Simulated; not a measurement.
# Bi3Mo: from a guess to a relaxed structure, part 4 of 4

Aim: relax a trial structure of Bi3Mo and see where it ends.

DFT PBE, scalar-relativistic, plane waves, PAW.

## Step 6: Relaxation repeated from the relaxed cell

input.yaml

```yaml
crystal:
  lattice:
    - [0.0, 7.0520174532, 7.0520174532]
    - [7.0520174532, 0.0, 7.0520174532]
    - [7.0520174532, 7.0520174532, 0.0]
  atoms:
    - { symbol: Bi, position: [0.625, 0.625, 0.625], spin: -0.7 }
    - { symbol: Bi, position: [0.625, 0.625, 0.125], spin: -0.7 }
    - { symbol: Bi, position: [0.625, 0.125, 0.625], spin: -0.7 }
    - { symbol: Bi, position: [0.125, 0.625, 0.625], spin: -0.7 }
    - { symbol: Bi, position: [0.5, 0.5, 0.5], spin: 0.13 }
    - { symbol: Bi, position: [0.75, 0.75, 0.75], spin: 0.13 }
    - { symbol: Mo, position: [0.25, 0.25, 0.25], spin: 6.26 }
    - { symbol: Mo, position: [0.0, 0.0, 0.0], spin: 6.26 }
basis:
  ecutwfc: 420
kpoints:
  mp_grid: { grid: [6, 6, 6] }
hamiltonian:
  xc: pbe
scf:
  occupations: { method: gaussian, width: 0.1 }
output:
  forces: true
  stress: true
  eigenvalues: true
  populations: true
magnetization:
  spin_polarized: true
relax:
  adjacent_minimum: "off"
  f_tol: 0.01
  max_steps: 80
  cell: { stress_tol: 0.05 }
```

Started as:

```
$ dft run input.yaml --threads 1 --pin off --max-ram 2560MiB --backend cpu --events-out ev --progress --plain --runs-dir out
```

The program printed:

```text
Warning: where an SCF of this run starts from atoms to list the orders of its open shells, Mo (sites 6, 7, from 0) starts with 5.00 μB on its 4d shell and 1.00 μB on its 5s shell, in the place of the 6.26 μB that the deck gives it: its open shells can hold no more by Hund's first rule. To start from spheres of the given moment, type scf.initial_density.shell_occupations: []
Warning: RAYON_NUM_THREADS=1 ignored (pool sized by the plan → 1); use --threads N
Engine: dft, aarch64-unknown-linux-gnu
Pseudopotentials: kind: paw
Pseudopotential: Bi, paw, valence charge 15, recommended cutoff 420 eV (normal), Bi.paw
Pseudopotential: Mo, paw, valence charge 14, recommended cutoff 420 eV (normal), Mo.paw
Functional definition: PBE
  parameter kappa = 0.804
  parameter beta = 0.06672455060314922
  exchange = pbe_x(kappa = kappa, mu = beta*pi^2/3)
  correlation = pbe_c(beta = beta)
Crystal: 8 atoms, lattice volume = 701.407 Å³
Basis set: ecut = 420 eV, 13731 PW (Γ), exchange–correlation on 144×144×144 points (8 copies of the dense FFT grid, shifted against one another)
Bands: 81, of which v1, the nominal top of the filled ones, is band 59 counted from 1 (58 counted from 0)
Symmetry: 48 space group operations
Space group: Fd-3m (ITA 227), of the structure as read, at distance tolerance 8.9e-5 Å
Magnetic group: BNS 227.128 (UNI 1630), of the structure as read, at distance tolerance 8.9e-5 Å
k-points: 16 of 216
Non-local potential: Bi, projectors of the file, l = 0: 2, l = 1: 2, l = 2: 2, l = 3: 2
Non-local potential: Mo, projectors of the file, l = 0: 3, l = 1: 2, l = 2: 2, l = 3: 1
PAW form: soft (Blöchl's): semilocal exchange-correlation on the pseudo side does not see the compensation charge
PAW one-centre angular grid: Bi, 590 points (default); XC on 64 Gauss nodes
PAW one-centre angular grid: Mo, 590 points (default); XC on 64 Gauss nodes
Starting moments: Σ|m| = 15.58 μB on 8 of 8 sites
Initial wavefunctions: pseudopotential atomic-orbital guess
Functional: x = pbe(κ = 0.804, μ = 0.2195149727645171), c = pbe(β = 0.06672455060314922)
iter 1 solved again at ethr=3.32e-4 eV; its pass at ethr=3.10e-3 eV (dr2=3.92e-1 eV) is discarded
SCF iter   1: F=—  HF=-84272.427306 eV  |F-HF|=—  |Δ(HF+E_count)|=         —  Δρ=3.50e-3 (↑3.50e-3 ↓2.67e-3)  dr2=4.11e-1  dr2_m=2.71e-2  M=8.601 μB ∫|m|=14.332 μB  β_m=0.30  ethr=3.32e-4  ⟨swp⟩=1.6  Hψ=13768  notcnv=0
Mixer restart at iter 1: flushing history
preconditioner: auto → none  [metal: Δε(μ)=0.001 eV  Ē_g=5.679 eV  σ=0.100 eV  W_gap=0.00  n_scr=112 (ndim 8)  ℏωp=8.6 eV  f_vac=0.384  D(μ)=18.87/eV (n_scr^D=136)  sad-step TF]
SCF iter   2: F=—  HF=-84272.479278 eV  |F-HF|=—  |Δ(HF+E_count)|=   5.20e-2  Δρ=2.85e-3 (↑2.85e-3 ↓2.24e-3)  dr2=3.52e-1  dr2_m=1.98e-2  M=8.365 μB ∫|m|=14.547 μB  β_m=0.38  ethr=3.32e-4  ⟨swp⟩=1.9  Hψ=3032  notcnv=0  defer=1
SCF iter   3: F=—  HF=-84272.566377 eV  |F-HF|=—  |Δ(HF+E_count)|=   8.71e-2  Δρ=2.60e-3 (↑2.60e-3 ↓1.31e-3)  dr2=2.00e-1  dr2_m=1.55e-2  M=8.012 μB ∫|m|=15.678 μB  β_m=0.45  ethr=2.98e-4  ⟨swp⟩=3.9  Hψ=4334  notcnv=0  defer=10
SCF iter   4: F=—  HF=-84272.635471 eV  |F-HF|=—  |Δ(HF+E_count)|=         —  Δρ=2.39e-3 (↑2.39e-3 ↓2.14e-3)  dr2=1.56e-2  dr2_m=3.19e-2  M=6.887 μB ∫|m|=16.758 μB  β_m=0.45  ethr=1.70e-4  ⟨swp⟩=2.1  Hψ=3513  notcnv=0  defer=266
Mixer restart at iter 4: flushing history
SCF iter   5: F=—  HF=-84272.690078 eV  |F-HF|=—  |Δ(HF+E_count)|=   5.46e-2  Δρ=1.87e-3 (↑1.87e-3 ↓1.81e-3)  dr2=4.93e-3  dr2_m=2.12e-2  M=6.549 μB ∫|m|=17.081 μB  β_m=0.71  ethr=1.32e-5  ⟨swp⟩=2.0  Hψ=3529  notcnv=0  defer=392
SCF iter   6: F=—  HF=-84272.733010 eV  |F-HF|=—  |Δ(HF+E_count)|=   4.29e-2  Δρ=1.20e-3 (↑1.20e-3 ↓1.02e-3)  dr2=1.07e-2  dr2_m=7.44e-3  M=6.349 μB ∫|m|=17.486 μB  β_m=0.86  ethr=4.18e-6  ⟨swp⟩=2.5  Hψ=4810  notcnv=0  defer=401
SCF iter   7: F=—  HF=-84272.750028 eV  |F-HF|=—  |Δ(HF+E_count)|=   1.70e-2  Δρ=4.27e-4 (↑4.27e-4 ↓3.33e-4)  dr2=1.62e-3  dr2_m=6.86e-4  M=6.154 μB ∫|m|=17.825 μB  β_m=0.74  ethr=4.18e-6  ⟨swp⟩=3.0  Hψ=5231  notcnv=0  defer=424
SCF iter   8: F=—  HF=-84272.749698 eV  |F-HF|=—  |Δ(HF+E_count)|=   3.30e-4  Δρ=1.21e-4 (↑1.21e-4 ↓1.03e-4)  dr2=4.73e-5  dr2_m=7.47e-5  M=6.168 μB ∫|m|=17.803 μB  β_m=0.80  ethr=1.38e-6  ⟨swp⟩=2.0  Hψ=4568  notcnv=0  defer=424
SCF iter   9: F=—  HF=-84272.749753 eV  |F-HF|=—  |Δ(HF+E_count)|=   5.45e-5  Δρ=5.84e-5 (↑4.62e-5 ↓5.84e-5)  dr2=2.39e-5  dr2_m=1.55e-5  M=6.181 μB ∫|m|=17.787 μB  β_m=0.72  ethr=4.01e-8  ⟨swp⟩=2.5  Hψ=4547  notcnv=0  defer=424
SCF iter  10: F=—  HF=-84272.749779 eV  |F-HF|=—  |Δ(HF+E_count)|=   2.66e-5  Δρ=2.88e-5 (↑2.88e-5 ↓2.62e-5)  dr2=3.05e-6  dr2_m=4.68e-6  M=6.178 μB ∫|m|=17.797 μB  β_m=0.69  ethr=2.02e-8  ⟨swp⟩=2.0  Hψ=4246  notcnv=0  defer=424
SCF iter  11: F=—  HF=-84272.749788 eV  |F-HF|=—  |Δ(HF+E_count)|=   9.24e-6  Δρ=5.21e-6 (↑4.50e-6 ↓5.21e-6)  dr2=2.63e-7  dr2_m=1.29e-7  M=6.176 μB ∫|m|=17.804 μB  β_m=0.72  ethr=2.58e-9  ⟨swp⟩=2.9  Hψ=4446  notcnv=0  defer=424
SCF iter  12: F=—  HF=-84272.749789 eV  |F-HF|=—  |Δ(HF+E_count)|=   1.93e-7  Δρ=2.68e-6 (↑2.63e-6 ↓2.68e-6)  dr2=2.21e-8  dr2_m=4.24e-8  M=6.176 μB ∫|m|=17.806 μB  β_m=0.74  ethr=8.47e-11  ⟨swp⟩=13.1  Hψ=15187  notcnv=0
SCF iter  13: F=-84272.749789 eV  HF=-84272.749789 eV  |F-HF|=3.20e-10  |Δ(HF+E_count)|=   1.35e-7  Δρ=4.57e-7 (↑4.57e-7 ↓3.54e-7)  dr2=2.02e-9  dr2_m=9.31e-10  M=6.176 μB ∫|m|=17.805 μB  ethr=1.88e-11  ⟨swp⟩=5.0  Hψ=8610  notcnv=0
SCF 1 converged in 13 iterations: F = -84272.749789 eV  dr2 = 2.02e-9
relax step   1: F+E_penalty+E_count = -84272.74978875 eV  Δ(F+E_penalty+E_count) = +0.000e0 eV  max|allowed force component| = 6.180e-18 eV/Å  Δτ_max = 0.0000 Å  P = +0.030 GPa  Ω = 701.407 Å³  (13 SCF iters, dr2 threshold 1.00e-7 eV, accepted)
Initial density: handed on by an earlier stage of this run
Starting moments: Σ|m| = 15.58 μB on 8 of 8 sites; this step starts from the density that it was given
Initial wavefunctions: pseudopotential atomic-orbital guess (no wavefunctions were taken with the density)
iter 1 solved again at ethr=1.13e-7 eV; its pass at ethr=3.10e-3 eV (dr2=1.33e-4 eV) is discarded
SCF iter   1: F=—  HF=-84272.749997 eV  |F-HF|=—  |Δ(HF+E_count)|=         —  Δρ=5.31e-7 (↑5.31e-7 ↓4.20e-7)  dr2=2.40e-9  dr2_m=1.26e-9  M=6.176 μB ∫|m|=17.805 μB  β_m=0.65  ethr=1.13e-7  ⟨swp⟩=4.2  Hψ=19432  notcnv=0
eigensolver tolerance schedule: the retry pair's looser diagonalisation over-reported the residual by 55488.84 of it (diagonalisation noise at an unbounded share of the residual, at the tolerance the schedule requests for it); recorded, not acted on — ethr = c·dr2/N_el stays at c = 1.0e-1
preconditioner: auto → none  [metal: Δε(μ)=0.031 eV  Ē_g=5.904 eV  σ=0.100 eV  W_gap=0.17  n_scr=50 (ndim 8)  ℏωp=8.7 eV  f_vac=0.402  D(μ)=3.11/eV (n_scr^D=14)]
SCF iter   2: F=—  HF=-84272.749789 eV  |F-HF|=—  |Δ(HF+E_count)|=   2.08e-4  Δρ=3.20e-7 (↑3.20e-7 ↓2.49e-7)  dr2=3.50e-9  dr2_m=2.84e-10  M=6.176 μB ∫|m|=17.805 μB  β_m=0.37  ethr=2.03e-12  ⟨swp⟩=4.0  Hψ=7139  notcnv=0
SCF iter   3: F=—  HF=-84272.749789 eV  |F-HF|=—  |Δ(HF+E_count)|=  6.55e-10  Δρ=2.09e-7 (↑1.96e-7 ↓2.09e-7)  dr2=1.97e-10  dr2_m=2.27e-10  M=6.176 μB ∫|m|=17.805 μB  β_m=0.62  ethr=2.03e-12  ⟨swp⟩=2.0  Hψ=3056  notcnv=0
SCF iter   4: F=—  HF=-84272.749789 eV  |F-HF|=—  |Δ(HF+E_count)|=  4.07e-10  Δρ=7.47e-8 (↑6.67e-8 ↓7.47e-8)  dr2=2.22e-10  dr2_m=1.96e-11  M=6.176 μB ∫|m|=17.805 μB  β_m=0.58  ethr=1.00e-12  ⟨swp⟩=2.0  Hψ=3183  notcnv=0
SCF iter   5: F=-84272.749789 eV  HF=-84272.749789 eV  |F-HF|=1.46e-11  |Δ(HF+E_count)|=  1.46e-11  Δρ=4.62e-8 (↑4.62e-8 ↓3.18e-8)  dr2=2.31e-11  dr2_m=7.60e-12  M=6.176 μB ∫|m|=17.806 μB  ethr=1.00e-12  ⟨swp⟩=7.7  Hψ=9978  notcnv=0
SCF 2 converged in 5 iterations: F = -84272.749789 eV  dr2 = 2.31e-11
relax step   2: F+E_penalty+E_count = -84272.74978875 eV  Δ(F+E_penalty+E_count) = -2.139e-9 eV  max|allowed force component| = 2.277e-18 eV/Å  Δτ_max = 0.0000 Å  P = +0.030 GPa  Ω = 701.407 Å³  stress off target by 3.03e-2 GPa  SCF on the basis re-selected at this cell (its energy is not comparable with the rows above)  (5 SCF iters)
basis re-selected at this cell: Δ(F+E_penalty+E_count) = -2.139e-9 eV, ΔP = +0.000 GPa vs the last step (what re-selecting the basis moved, of the pressure what is left beyond the Pulay correction that the steps carried, after the strain that the cell walked since its last selection, with what the two solves' SCF thresholds leave and, on support functions, any second-order correction that the steps lacked; it is no measure of the basis error at this ecutwfc). This SCF's stress stands 3.03e-2 GPa from its target on what of the cell is left free (relax.cell.stress_tol is 5.00e-2 GPa) and its largest allowed force component is 2.28e-18 eV/Å (relax.f_tol is 1.00e-2 eV/Å): within both
an SCF from ferrimagnetic starting moments (-0.70, -0.70, -0.70, -0.70, 0.13, 0.13, -6.26, 6.26 Bohr magnetons, atom by atom) was not made, so that it is not known whether that order lies lower: the deck asks for what bars it, or types moments that do (magnetization.spin_polarized, in the input reference, names some of the keys), or the run goes by scf.lower_state_search: light, the default, which as a rule tries one only behind a close that has lost an order of both signs, or on which an open d or half-filled 4f shell of a PAW file has lost a moment that was set nearer to Hund's than to what is left; or, under a Hubbard U, one that names an f shell that the input leaves bare beside given moments, or a larger moment for a shell of low spin that is given one. standard, with a start from the atoms, tries one behind each close (in a relaxation, ahead of its steps or at their end). To set out from that order, type those moments (crystal.atoms[].spin; where shells were raised to Hund's moment, beside crystal.symmetry.detect: false) under scf.lower_state_search: light. The bands of the close that named these starting moments, or of the one ahead of a search that led to it (under cold or Methfessel-Paxton smearing those of the Gaussian ahead of it) read a cost of +6.05 meV for the turn to them, carried on from a small turn (+6.05 by the pairs of d shells alone)
SCF converged after 5 iterations
Magnetization: 6.1762 μB (62.0881 up, 55.9119 down)
Absolute magnetization: 17.8661 μB (∫|ρ↑−ρ↓|, with the PAW one-centre terms)
Spin contamination: 5.6733 ħ² per cell (⟨S²⟩ above its minimum at these occupations)
Per-site moments (μB) at R_I (Å): [(-0.6391868116731102, 1.2596154166205016), (-0.6391868116731132, 1.2596154166205031), (-0.6391868116731125, 1.2596154166205031), (-0.6391868116731128, 1.2596154166205031), (0.11900423266866582, 1.2596154166205016), (0.11900423266866597, 1.2596154166205034), (5.693391234246079, 2.411979890440525), (5.69339123424608, 2.411979890440526)]
Free energy (F): -84272.749789 eV
Harris-Foulkes:  -84272.749789 eV  (|F-HF|=1.46e-11)
Internal energy: -84272.734232 eV  (E = F + TS)
E sigma→0 (E₀):  -84272.742010 eV
Entropy (-TS):   -0.015557 eV (-1.945 meV/atom)
Fermi energy:    1.115585 eV
--- Per-component energies (eV) ---
  E_band       = -2021.284479
  E_kinetic    = 2691.798411
  E_local      = -19553.452656  (includes V_loc(G=0)·N_el)
  E_nonlocal   = 3658.486303
  E_hartree    = 7248.294668
  E_xc         = -1259.258847
  E_vxc        = -1301.924754  (∫ρ·V_xc dr)
  E_paw        = -70388.047236  (= ΣΔE_a)
  E_vpaw       = -2012.778630  (= ΣTr[D̂ρ^β])
  E_aug_tail   = -0.002521  (compensation charges beyond the density's cutoff)
  E_ewald      = -6670.552353
  E_smearing   = -0.015557  (= −TS)
  E_closure    = 0.000000  (closes the sum)
  Σ components = -84272.749789   (vs F -84272.749789, Δ=0.00e0)
--- Forces (eV/Å), atoms counted from 1 ---
  atom   1  Bi     0.00000000    -0.00000000     0.00000000
  atom   2  Bi     0.00000000    -0.00000000     0.00000000
  atom   3  Bi     0.00000000    -0.00000000    -0.00000000
  atom   4  Bi     0.00000000    -0.00000000    -0.00000000
  atom   5  Bi     0.00000000     0.00000000     0.00000000
  atom   6  Bi     0.00000000     0.00000000     0.00000000
  atom   7  Mo    -0.00000000     0.00000000    -0.00000000
  atom   8  Mo     0.00000000     0.00000000    -0.00000000
  max |Σ_I F_I| component: 4.92e-18 eV/Å
--- Stress (GPa, compression-positive) ---
        0.030272      -0.000000       0.000000
       -0.000000       0.030272       0.000000
        0.000000       0.000000       0.030272
  P = ⅓ Tr σ = 0.0303 GPa (0.303 kbar)
--- Band table (eV; the first three rows and the last of 32) ---
  k-point 0 ↑: bands = ["-59.6632", "-59.6632", "-33.9529", "-33.9529", "-33.9529", "-33.9529", "-33.9529", "-33.9529", "-21.7463", "-21.7463", "-21.7463", "-21.6237", "-21.6237", "-21.6133", "-21.6133", "-21.6133", "-21.5902", "-21.5902", "-21.4186", "-21.3534", "-21.3534", "-21.3534", "-21.3442", "-21.3442", "-21.3442", "-21.3116", "-21.3116", "-21.2788", "-21.2788", "-21.2788", "-21.2775", "-21.2775", "-21.2774", "-21.2774", "-21.2774", "-21.2591", "-21.2591", "-21.2591", "-10.6679", "-9.8066", "-8.7136", "-8.7136", "-8.7136", "-6.8092", "-1.9066", "-1.9066", "-1.9066", "0.4011", "0.5331", "0.5331", "0.5720", "0.5720", "0.5720", "0.6033", "0.6033", "0.6033", "0.6184", "0.6184", "0.9414", "1.1234", "1.1234", "1.1741", "1.1741", "1.1741", "1.3706", "1.3706", "1.3706", "1.9975", "1.9975", "1.9975", "2.9679", "3.7258", "3.7258", "3.7258", "4.7541", "4.7541", "4.7541", "5.5541", "6.1354", "6.1354", "6.1354"]
  k-point 1 ↑: bands = ["-59.6632", "-59.6632", "-33.9529", "-33.9529", "-33.9529", "-33.9529", "-33.9529", "-33.9529", "-21.7458", "-21.7458", "-21.7412", "-21.6252", "-21.6230", "-21.6230", "-21.6136", "-21.6136", "-21.5919", "-21.5919", "-21.4077", "-21.3518", "-21.3518", "-21.3511", "-21.3442", "-21.3427", "-21.3427", "-21.3130", "-21.3130", "-21.2790", "-21.2787", "-21.2787", "-21.2775", "-21.2775", "-21.2774", "-21.2774", "-21.2774", "-21.2652", "-21.2601", "-21.2601", "-10.6426", "-9.8955", "-8.7138", "-8.7138", "-8.5848", "-6.9037", "-1.8901", "-1.8901", "-1.7687", "0.3568", "0.5338", "0.5338", "0.5711", "0.5711", "0.5713", "0.5965", "0.5965", "0.6000", "0.6182", "0.6182", "0.7179", "0.8738", "0.8738", "0.9162", "1.1936", "1.1936", "1.5417", "1.5417", "1.7264", "1.9982", "2.0750", "2.0750", "3.1479", "3.7790", "3.7790", "3.8446", "4.4244", "4.7339", "4.7339", "5.8703", "5.9257", "5.9482", "5.9482"]
  k-point 2 ↑: bands = ["-59.6632", "-59.6632", "-33.9529", "-33.9529", "-33.9529", "-33.9529", "-33.9529", "-33.9529", "-21.7449", "-21.7449", "-21.7279", "-21.6504", "-21.6210", "-21.6210", "-21.6147", "-21.6147", "-21.5956", "-21.5956", "-21.3889", "-21.3499", "-21.3499", "-21.3442", "-21.3407", "-21.3371", "-21.3371", "-21.3169", "-21.3169", "-21.2851", "-21.2785", "-21.2785", "-21.2776", "-21.2776", "-21.2775", "-21.2775", "-21.2774", "-21.2765", "-21.2621", "-21.2621", "-10.5777", "-10.0612", "-8.7141", "-8.7141", "-8.3189", "-7.1250", "-1.8554", "-1.8554", "-1.4102", "-0.0625", "0.4868", "0.4868", "0.5133", "0.5680", "0.5680", "0.5721", "0.5904", "0.5904", "0.6134", "0.6134", "0.6349", "0.6918", "0.6918", "0.8413", "1.1550", "1.1550", "1.6684", "1.6684", "1.9615", "1.9996", "2.2575", "2.2575", "3.6244", "3.7096", "3.8893", "3.8893", "4.5556", "4.6998", "4.6998", "5.2692", "5.6918", "5.6918", "6.3698"]
  k-point 15 ↓: bands = ["-57.0086", "-57.0086", "-30.9730", "-30.9730", "-30.9730", "-30.9730", "-30.9730", "-30.9730", "-21.7640", "-21.7640", "-21.7104", "-21.7104", "-21.6148", "-21.6148", "-21.6026", "-21.6026", "-21.5945", "-21.5945", "-21.4851", "-21.4851", "-21.4793", "-21.4793", "-21.4790", "-21.4790", "-21.4788", "-21.4788", "-21.4787", "-21.4787", "-21.4681", "-21.4681", "-21.4440", "-21.4440", "-21.4398", "-21.4398", "-21.3941", "-21.3941", "-21.3362", "-21.3362", "-10.6066", "-10.6066", "-9.4903", "-9.4903", "-8.1268", "-8.1268", "-1.9879", "-1.9879", "-0.9628", "-0.9628", "-0.4482", "-0.4482", "0.3869", "0.3869", "0.4071", "0.4071", "0.7672", "0.7672", "2.3796", "2.3796", "3.0700", "3.0700", "3.6983", "3.6983", "3.8171", "3.8171", "3.8607", "3.8607", "3.8989", "3.8989", "3.9290", "3.9290", "4.1715", "4.1715", "4.6999", "4.6999", "4.7709", "4.7709", "5.4027", "5.4027", "5.9453", "5.9453", "6.8509"]
--- Relaxed structure (1 steps of the walk, 1 accepted, 1 SCFs on fresh bases) ---
  F+E_penalty+E_count = -84272.74978875 eV   max|allowed force component| = 2.277e-18 eV/Å   (the final SCF, on the basis selected at the relaxed cell)
  cell:  # Å, volume = 701.4071 Å³
    - [0.0, 7.0520174532, 7.0520174532]
    - [7.0520174532, 0.0, 7.0520174532]
    - [7.0520174532, 7.0520174532, 0.0]
  atoms:
    - { symbol: Bi, position: [0.6249999999999999, 0.6249999999999999, 0.6249999999999999] }
    - { symbol: Bi, position: [0.6249999999999999, 0.6249999999999999, 0.125] }
    - { symbol: Bi, position: [0.6249999999999999, 0.125, 0.6249999999999998] }
    - { symbol: Bi, position: [0.125, 0.6249999999999999, 0.6249999999999998] }
    - { symbol: Bi, position: [0.5, 0.5, 0.5] }
    - { symbol: Bi, position: [0.7499999999999999, 0.7499999999999999, 0.7499999999999999] }
    - { symbol: Mo, position: [0.25, 0.25, 0.25] }
    - { symbol: Mo, position: [0.0, 0.0, 0.0] }
--- Löwdin populations: 8 sites ---
  site symbol       q [e]    m [muB]
     0     Bi     15.0367    -1.5517
     1     Bi     15.0367    -1.5517
     2     Bi     15.0367    -1.5517
     3     Bi     15.0367    -1.5517
     4     Bi     14.9137     0.3182
     5     Bi     14.9137     0.3182
     6     Mo     13.9174     5.8737
     7     Mo     13.9174     5.8737
  spilling = 0.001621 (of n_electrons = 118.000000)
```

It took 5 min on 1 thread of Arm Neoverse V2, shared host; peak memory 1.8 GiB.

The steps of the relaxation:

| step | energy from step 1 (eV/cell) | largest force component (eV/Å) | pressure (GPa) | volume (Å³) |
| --- | --- | --- | --- | --- |
| 1 | 0.0000 | 0.0000 | 0.03 | 701.41 |
| 2 | 0.0000 | 0.0000 | 0.03 | 701.41 |

Step 1 is the start. Step 2 repeats the geometry before it on a plane-wave basis chosen anew for that cell, so its energy need not be comparable with the rows above.

Lengths and angles in the start's conventional setting:

|  | before | after | change |
| --- | --- | --- | --- |
| a (Å) | 14.104 | 14.104 | 0.0 % |
| b (Å) | 14.104 | 14.104 | 0.0 % |
| c (Å) | 14.104 | 14.104 | 0.0 % |
| volume (Å³/atom) | 87.68 | 87.68 | 0.0 % |
| shortest distance (Å) | 3.054 | 3.054 | 0.0 % |
| space group (0.01 Å) | Fd-3m | Fd-3m | same |

The run keeps the 48 symmetry operations of the start, so it could not have lowered the symmetry.

Site by site:

```
atom  moment in the atom's sphere (μB)  Löwdin electrons
 Bi1                             -0.64             15.04
 Bi2                             -0.64             15.04
 Bi3                             -0.64             15.04
 Bi4                             -0.64             15.04
 Bi5                              0.12             14.91
 Bi6                              0.12             14.91
 Mo7                              5.69             13.92
 Mo8                              5.69             13.92
```

The Löwdin counts miss 0.19 of the 118 electrons, which the atomic orbitals do not span, so they are no charges.

## Step 7: What came out

What follows sums up all 4 parts. Changes of volume or cell count from the first structure of part 1.

| quantity | value |
| --- | --- |
| symmetry at the end (tolerance 0.05 Å) | space group Fd-3m (No. 227) |
| conventional cell | a = 14.104 Å, b = 14.104 Å, c = 14.104 Å, α = 90.00°, β = 90.00°, γ = 90.00° |
| volume | 87.68 Å³/atom |
| energy over the elements | +2.33 eV/atom |
| gap on the mesh | none (metal) |
| total moment | 6.18 μB/cell |

In words: The space group Fd-3m (No. 227) is kept, and the volume per atom grows by 159.7 % from the first guess. With a positive formation energy it can't be a ground state. No finished test with a distortion of lower symmetry is shown, so the end may be a saddle point. Unless an input says otherwise, spin-orbit coupling is left out for Bi. Other magnetic orders were not searched.
